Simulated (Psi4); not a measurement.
# CH6GaN (SMILES [CH3][GaH][NH2]) at MP3/6-31G(d) (spherical functions)

Aim: the vertical ionisation energy of CH6GaN at MP3/6-31G* (spherical functions), from 2 runs. 

The calculation is run with Psi4 1.11.

2 further runs of the same task are left out: 1 that didn't finish, 1 set aside as unsound or not needed.

### Step 1. The system as given

CH6GaN has 9 atoms, charge 0, and is taken as a singlet. As SMILES, `[CH3][GaH][NH2]`. Geometry: relaxed at PBE0-D4/def2-TZVP.

Bond lengths: C1–Ga2 1.962 Å, Ga2–N3 1.819 Å, C1–H4 1.093 Å, C1–H5 1.093 Å, C1–H6 1.091 Å, Ga2–H7 1.566 Å, N3–H8 1.006 Å, N3–H9 1.006 Å. Some angles: C1–Ga2–N3 118.1°, C1–Ga2–H7 126.4°, N3–Ga2–H7 115.5°, Ga2–C1–H4 110.4°, Ga2–C1–H5 110.5°, Ga2–C1–H6 111.7°, Ga2–N3–H8 124.0°, Ga2–N3–H9 124.3°, H4–C1–H5 107.2°, H4–C1–H6 108.5°.

### Step 2. The energy at MP3/6-31G(d) (spherical functions)

File input.json:

```json
{
 "schema_name": "qcschema_input",
 "schema_version": 1,
 "molecule": {
  "schema_name": "qcschema_molecule",
  "schema_version": 2,
  "symbols": ["C", "Ga", "N", "H", "H", "H", "H", "H", "H"],
  "geometry": [-0.52742256, 1.78522427, -2.12556394, 0.97018539, -1.00514533, -0.19728741, -0.12887932, -1.52614282, 3.01751468, -1.42863295, 1.07393136, -3.84200218, 0.93239087, 3.1222055, -2.71289082, -1.93942592, 2.80340871, -1.02064108, 3.0573879, -2.87484035, -1.15027629, 0.52250927, -2.90375316, 4.1530511, -1.45811268, -0.47488818, 3.87809595],
  "molecular_charge": 0,
  "molecular_multiplicity": 1,
  "fix_symmetry": "c1"
 },
 "driver": "energy",
 "model": {
  "method": "mp3",
  "basis": "6-31G*"
 },
 "keywords": {
  "puream": true,
  "e_convergence": 1e-09,
  "d_convergence": 1e-08,
  "scf_type": "pk",
  "num_frozen_docc": 11,
  "mp_type": "conv"
 }
}
```

Run with:

```console
psi4 --qcschema input.json -n 1 --memory 2200MB
```

stdout:

```text
[...]
  Running in c1 symmetry.
[...]
  Nuclear repulsion =  188.630644604394490
[...]
  Multiplicity = 1
[...]
  Nalpha       = 25
  Nbeta        = 25
[...]
    Number of basis functions: 72
[...]
   @RHF iter   1: -2017.21538001877070   -3.11871e+00   3.63241e-02 DIIS/ADIIS
[...]
   @RHF iter  12: -2018.77686053464163   -1.02318e-11   6.98753e-09 DIIS
[...]
    Orbital Energies [Eh]
    ---------------------
    Doubly Occupied:
       1A   -378.810244     2A    -48.188032     3A    -42.519991
       4A    -42.516707     5A    -42.516213     6A    -15.520086
       7A    -11.196436     8A     -6.399046     9A     -4.494082
      10A     -4.488542    11A     -4.487620    12A     -1.192760
      13A     -1.181119    14A     -1.181031    15A     -1.178562
      16A     -1.176615    17A     -1.079794    18A     -0.916283
      19A     -0.629963    20A     -0.594277    21A     -0.544195
      22A     -0.540012    23A     -0.457015    24A     -0.400342
      25A     -0.380164
[...]
  @RHF Final Energy: -2018.77686053464163
   => Energetics <=
    Nuclear Repulsion Energy =            188.6306446043944902
    One-Electron Energy =               -3189.6367460053825198
    Two-Electron Energy =                 982.2292408663463448
    Total Energy =                      -2018.7768605346416280
[...]
 Multipole Moments:
 ------------------------------------------------------------------------------------
     Multipole            Electronic (a.u.)      Nuclear  (a.u.)        Total (a.u.)
 ------------------------------------------------------------------------------------
 L = 1.  Multiply by 2.5417464519 to convert [e a0] to [Debye]
 Dipole X            :          3.0549150           -3.2328397           -0.1779247
 Dipole Y            :         -3.4070582            3.5222632            0.1152050
 Dipole Z            :         -0.1835671            0.3457456            0.1621785
 Magnitude           :                                                    0.2668918
[...]
	SCS-MP2 Total Energy (a.u.)        : -2019.29401051441732
	SOS-MP2 Total Energy (a.u.)        : -2019.28278546251067
[...]
	SOS-PI-MP2 Total Energy (a.u.)     : -2019.32170276465445
[...]
	MP2 Total Energy (a.u.)            : -2019.31646061823017
[...]
	SCS-MP3 Total Energy (a.u.)        : -2019.29316379908528
[...]
	MP3 Total Energy (a.u.)            : -2019.31307375690221
[...]
```

The result, in JSON:

```text
{
 "driver": "energy",
 "model": {
  "method": "mp3",
  "basis": "6-31G*"
 },
 "success": true,
 "return_result": -2019.3130737569022,
 "properties": {
  "calcinfo_nbasis": 72,
  "calcinfo_nmo": 72,
  "calcinfo_nalpha": 25,
  "calcinfo_nbeta": 25,
  "calcinfo_natom": 9,
  "nuclear_repulsion_energy": 188.6306446043945,
  "return_energy": -2019.3130737569022,
  "scf_one_electron_energy": -3189.6367460053825,
  "scf_two_electron_energy": 982.2292408663463,
  "scf_dipole_moment": [-0.17792469156679402, 0.11520499081655444, 0.16217845089424276],
  "scf_total_energy": -2018.7768605346416,
  "scf_iterations": 12,
  "mp2_same_spin_correlation_energy": -0.15042706215078852,
  "mp2_opposite_spin_correlation_energy": -0.38917302143767174,
  "mp2_singles_energy": 0.0,
  "mp2_doubles_energy": -0.5396000835884602,
  "mp2_correlation_energy": -0.5396000835885388,
  "mp2_total_energy": -2019.3164606182302
 }
}
```

Wall time 10 s (1 thread of AMD EPYC 7R43 (Zen 3), shared host); peak memory 0.36 GiB.

### Step 3. The doublet cation, same level

File ch6gan.xyz:

```xyz
9
CH6GaN
C     -0.279100     0.944700    -1.124800
Ga     0.513400    -0.531900    -0.104400
N     -0.068200    -0.807600     1.596800
H     -0.756000     0.568300    -2.033100
H      0.493400     1.652200    -1.435600
H     -1.026300     1.483500    -0.540100
H      1.617900    -1.521300    -0.608700
H      0.276500    -1.536600     2.197700
H     -0.771600    -0.251300     2.052200
```

File calc.py:

```python
import psi4

psi4.set_memory(2200000000)
psi4.set_num_threads(1)
psi4.set_output_file('psi4.out', False)

with open('ch6gan.xyz') as f:
    atoms = ''.join(f.readlines()[2:])
mol = psi4.geometry('1 2\n' + atoms + 'symmetry c1\nno_reorient\nno_com')

psi4.set_options({
    'basis': '6-31G*',
    'reference': 'uhf',
    'puream': True,
    'e_convergence': 1e-09,
    'd_convergence': 1e-08,
    'scf_type': 'pk',
    'num_frozen_docc': 11,
    'maxiter': 100,
    'mp_type': 'conv',
})

e_tot = psi4.energy('mp3')
print('E =', round(e_tot, 9))
for k, v in sorted(psi4.core.scalar_variables().items()):
    print(f'{k:45s} {v:18.10f}')
```

Run with:

```console
python calc.py
```

psi4.out:

```text
[...]
  Running in c1 symmetry.
[...]
  Nuclear repulsion =  188.630644528012226
[...]
  Multiplicity = 2
[...]
  Nalpha       = 25
  Nbeta        = 24
[...]
    Number of basis functions: 72
[...]
   @UHF iter   1: -2016.92237774417299   -2.82570e+00   3.63879e-02 DIIS/ADIIS
[...]
   @UHF iter  15: -2018.48779833834624   -5.91172e-12   7.01496e-09 DIIS
[...]
   @S^2 Observed:                7.585359268E-01
[...]
    Orbital Energies [Eh]
    ---------------------
    Alpha Occupied:
       1A   -379.048870     2A    -48.427163     3A    -42.758992
       4A    -42.755973     5A    -42.754666     6A    -15.923107
       7A    -11.371723     8A     -6.638357     9A     -4.732960
      10A     -4.729485    11A     -4.723991    12A     -1.525092
      13A     -1.422913    14A     -1.419174    15A     -1.414816
      16A     -1.413693    17A     -1.409777    18A     -1.088945
      19A     -0.998033    20A     -0.934018    21A     -0.856919
      22A     -0.717219    23A     -0.705942    24A     -0.685334
      25A     -0.588270
    Alpha Virtual:
[...]
  @UHF Final Energy: -2018.48779833834624
   => Energetics <=
    Nuclear Repulsion Energy =            188.6306445280122261
    One-Electron Energy =               -3177.2313639579306255
    Two-Electron Energy =                 970.1129210915718204
    Total Energy =                      -2018.4877983383462379
  UHF NO Occupations:
  HONO-2 :   23  A 1.9991874
  HONO-1 :   24  A 1.9972387
[...]
 Multipole Moments:
 ------------------------------------------------------------------------------------
     Multipole            Electronic (a.u.)      Nuclear  (a.u.)        Total (a.u.)
 ------------------------------------------------------------------------------------
 L = 1.  Multiply by 2.5417464519 to convert [e a0] to [Debye]
 Dipole X            :        -25.7668014           25.6951730           -0.0716284
 Dipole Y            :         29.2832249          -30.3850953           -1.1018705
 Dipole Z            :          0.5766521            1.5586461            2.1352982
 Magnitude           :                                                    2.4039026
[...]
	SCS-MP2 Total Energy (a.u.)        : -2018.96037189515732
	SOS-MP2 Total Energy (a.u.)        : -2018.95069036855557
[...]
	SOS-PI-MP2 Total Energy (a.u.)     : -2018.98629744780237
[...]
	MP2 Total Energy (a.u.)            : -2018.97973494836060
[...]
	SCS-MP3 Total Energy (a.u.)        : -2018.96150094901213
[...]
	MP3 Total Energy (a.u.)            : -2018.98425116378007
[...]
```

Wall time 14 s (1 thread of AMD EPYC 7R43 (Zen 3), shared host); peak memory 0.37 GiB.

### Step 4. Summary of results

At MP3/6-31G* (spherical functions), 11 core orbitals frozen:

| quantity | value |
| --- | --- |
| singlet CH6GaN: total energy | -2019.31307 Eh |
| singlet CH6GaN: HOMO energy (Hartree–Fock orbitals) | -10.34 eV |
| singlet CH6GaN: LUMO energy (Hartree–Fock orbitals) | 2.41 eV |
| singlet CH6GaN: HOMO–LUMO gap (Hartree–Fock orbitals) | 12.76 eV |
| singlet CH6GaN: correlation energy (11 core orbitals frozen) | -536.2 mEh |
| doublet cation: total energy | -2018.98425 Eh |
| doublet cation: HOMO energy (Hartree–Fock orbitals) (highest over α and β) | -16.01 eV |
| doublet cation: LUMO energy (Hartree–Fock orbitals) (lowest over α and β) | -6.23 eV |
| doublet cation: correlation energy (11 core orbitals frozen) | -496.5 mEh |
| doublet cation: ⟨S²⟩ of the reference determinant | 0.759 |
| vertical ionisation energy (to the doublet cation) | 8.948 eV |

In words: The vertical ionisation energy comes to 8.95 eV (206 kcal/mol).
